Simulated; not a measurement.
**AlN: a trial structure relaxed**

The task: take a trial cell of AlN to zero force and stress.

Program: an electronic-structure code. Level of theory: DFT PBE, scalar-relativistic, plane waves, PAW. These are calculated values, not measurements.

**1. The structure to begin with**

Symmetry: Fd-3m, No. 227, cubic system. The conventional cell has a = 6.236 Å, b = 6.236 Å, c = 6.236 Å, α = 90.00°, β = 90.00°, γ = 90.00°. Around Al (site symmetry -43m) lie 4 Al at 2.70 Å and 4 N at 2.70 Å. N (site symmetry -43m) is surrounded by 4 Al at 2.70 Å and 4 N at 2.70 Å.

As a file:

```cif
data_structure
_symmetry_space_group_name_H-M 'P 1'
_symmetry_Int_Tables_number 1
_cell_length_a 4.4092
_cell_length_b 4.4092
_cell_length_c 4.4092
_cell_angle_alpha 60.000
_cell_angle_beta 60.000
_cell_angle_gamma 60.000
_cell_volume 60.61
loop_
_atom_site_label
_atom_site_type_symbol
_atom_site_fract_x
_atom_site_fract_y
_atom_site_fract_z
_atom_site_occupancy
Al1 Al 0.75000 0.75000 0.75000 1
Al2 Al 0.50000 0.50000 0.50000 1
N1 N 0.00000 0.00000 0.00000 1
N2 N 0.25000 0.25000 0.25000 1
```

The cell is invented: random cell by space group and Wyckoff sites (Fd-3m, No. 227). Its size is a rough estimate.

**2. A first look at the guess**

Contents of input.yaml:

```yaml
crystal:
  lattice:
    - [0.0, 3.11776987, 3.11776987]
    - [3.11776987, 0.0, 3.11776987]
    - [3.11776987, 3.11776987, 0.0]
  atoms:
    - { symbol: Al, position: [0.75, 0.75, 0.75] }
    - { symbol: Al, position: [0.5, 0.5, 0.5] }
    - { symbol: "N", position: [0.0, 0.0, 0.0] }
    - { symbol: "N", position: [0.25, 0.25, 0.25] }
basis:
  ecutwfc: 420
kpoints:
  mp_grid: { grid: [6, 6, 6] }
hamiltonian:
  xc: pbe
scf:
  occupations: { method: gaussian, width: 0.1 }
  lower_state_search: "off"
output:
  forces: true
  stress: true
  eigenvalues: true
```

Run with:

```sh
> dft run input.yaml --threads 1 --pin off --max-ram 2560MiB --backend cpu --events-out ev --progress --plain --runs-dir out
```

Standard output (excerpt; [...] marks lines left out):

```text
[...]
SCF converged after 6 iterations
Free energy (F): -1834.978933 eV
[...]
E sigma→0 (E₀):  -1834.972162 eV
Entropy (-TS):   -0.013543 eV (-3.386 meV/atom)
Fermi energy:    4.980991 eV
[...]
--- Forces (eV/Å), atoms counted from 1 ---
  atom   1  Al    -0.00000000    -0.00000000     0.00000000
  atom   2  Al     0.00000000     0.00000000    -0.00000000
  atom   3  N      0.00000000    -0.00000000    -0.00000000
  atom   4  N      0.00000000    -0.00000000     0.00000000
[...]
--- Stress (GPa, compression-positive) ---
      -18.258933      -0.000000      -0.000000
       -0.000000     -18.258933      -0.000000
       -0.000000      -0.000000     -18.258933
  P = ⅓ Tr σ = -18.2589 GPa (-182.589 kbar)
--- Band table (eV; the first three rows and the last of 16) ---
  k-point 0: bands = ["-9.1076", "-6.3017", "0.0318", "3.0477", "3.0477", "3.0477", "3.5577", "3.5577", "3.5577", "6.8336", "6.8336", "6.8336"]
[...]
```

Wall time 1.7 s (1 thread of Intel Xeon at 2.70GHz, shared host); peak memory 0.31 GiB.

The probe gives pressure -18.3 GPa, largest force 0.00 eV/Å, gap on this mesh none (metal). A cheap, loose relaxation comes first.

**3. Spin check on a coarse mesh**

Edit input.yaml of step 2 so:

```diff
@@ -8,4 +8,4 @@
     - { symbol: Al, position: [0.5, 0.5, 0.5] }
-    - { symbol: "N", position: [0.0, 0.0, 0.0] }
-    - { symbol: "N", position: [0.25, 0.25, 0.25] }
+    - { symbol: "N", position: [0.0, 0.0, 0.0], spin: 1.0 }
+    - { symbol: "N", position: [0.25, 0.25, 0.25], spin: 1.0 }
 basis:
@@ -23 +23,4 @@
   eigenvalues: true
+  populations: true
+magnetization:
+  spin_polarized: true
```

Run with:

```sh
> dft run input.yaml --threads 1 --pin off --max-ram 2560MiB --backend cpu --events-out ev --progress --plain --runs-dir out
```

Standard output (excerpt; [...] marks lines left out):

```text
[...]
SCF converged after 52 iterations
Stability not told: the lowest value that the SCF's own minimisation read on its close, 1.1e-1 (residual 4.9e-7), is positive but too near zero to vouch for directions that it does not look along: no lower mode is shown, and none is ruled out
Magnetization: 0.0000 μB (8.0000 up, 8.0000 down)
Absolute magnetization: 0.0000 μB (∫|ρ↑−ρ↓|, with the PAW one-centre terms)
[...]
  P = ⅓ Tr σ = -18.2589 GPa (-182.589 kbar)
--- Band table (eV; the first three rows and the last of 32) ---
  k-point 0 ↑: bands = ["-9.1076", "-6.3017", "0.0318", "3.0477", "3.0477", "3.0477", "3.5577", "3.5577", "3.5577", "6.8336", "6.8336", "6.8336", "9.4748"]
[...]
--- Löwdin populations: 4 sites ---
  site symbol       q [e]    m [muB]
     0     Al      2.5463    -0.0000
     1     Al      2.5463    -0.0000
     2      N      5.3920     0.0000
     3      N      5.3920     0.0000
  spilling = 0.007720 (of n_electrons = 16.000000)
```

Run time: 23 s. Hardware: 1 thread of Intel Xeon at 2.70GHz, shared host; peak memory 0.35 GiB.

Per atom:

```
atom  Löwdin electrons
 Al1              2.55
 Al2              2.55
  N3              5.39
  N4              5.39
```

The same cell is solved with trial moments on N. The largest site moment that stays is 0.00 μB and the cell's total 0.00 μB. The workflow keeps spin only above 0.25 μB on a site, so the next run goes without spin.

(Part 1 of 3 ends here.)
